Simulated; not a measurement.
# VBi2: the cost of one run

Computed with an electronic-structure code (DFT PBE, scalar-relativistic, plane waves, PAW, unless a step's input says otherwise).

1 further run of the same task is left out (it didn't finish).

### Step 1. The structure to begin with

The structure is hexagonal, space group P6/mmm (No. 191). Conventional cell: a = 4.224 Å, b = 4.224 Å, c = 4.561 Å, α = 90.00°, β = 90.00°, γ = 120.00°. V (site symmetry 6/mmm) is surrounded by 12 Bi at 3.34 Å. Bi (site symmetry -6m2) has 3 Bi at 2.44 Å as nearest neighbours.

Coordinates:

```
CELL_PARAMETERS angstrom
4.22413 0.00000 0.00000
-2.11206 3.65820 0.00000
0.00000 0.00000 4.56094
ATOMIC_POSITIONS crystal
V 0.00000 0.00000 0.00000
Bi 0.33333 0.66667 0.50000
Bi 0.66667 0.33333 0.50000
```

(A quick probe on a coarse mesh, which set the mesh and smearing, is not shown.)

### Step 3. Coarse relaxation

input.yaml reads:

```yaml
crystal:
  lattice:
    - [4.2241287405, 0.0, 0.0]
    - [-2.1120643703, 3.6582027981, 0.0]
    - [0.0, 0.0, 4.5609363477]
  atoms:
    - { symbol: V, position: [0.0, 0.0, 0.0], spin: 3.6 }
    - { symbol: Bi, position: [0.3333333333, 0.6666666667, 0.5] }
    - { symbol: Bi, position: [0.6666666667, 0.3333333333, 0.5] }
basis:
  ecutwfc: 420
kpoints:
  mp_grid: { grid: [6, 6, 4] }
hamiltonian:
  xc: pbe
scf:
  occupations: { method: gaussian, width: 0.1 }
  lower_state_search: "off"
output:
  forces: true
  stress: true
  eigenvalues: true
  populations: true
magnetization:
  spin_polarized: true
relax:
  adjacent_minimum: "off"
  f_tol: 0.04
  max_steps: 70
  cell: { stress_tol: 0.4 }
```

Launch:

```
$ dft run input.yaml --threads 1 --pin off --max-ram 2560MiB --backend cpu --events-out ev --progress --plain --runs-dir out
```

Q: Estimate wall time and peak memory on 1 thread of Arm Neoverse V1, shared host.

About 82 s, with a peak of 0.4 GiB.
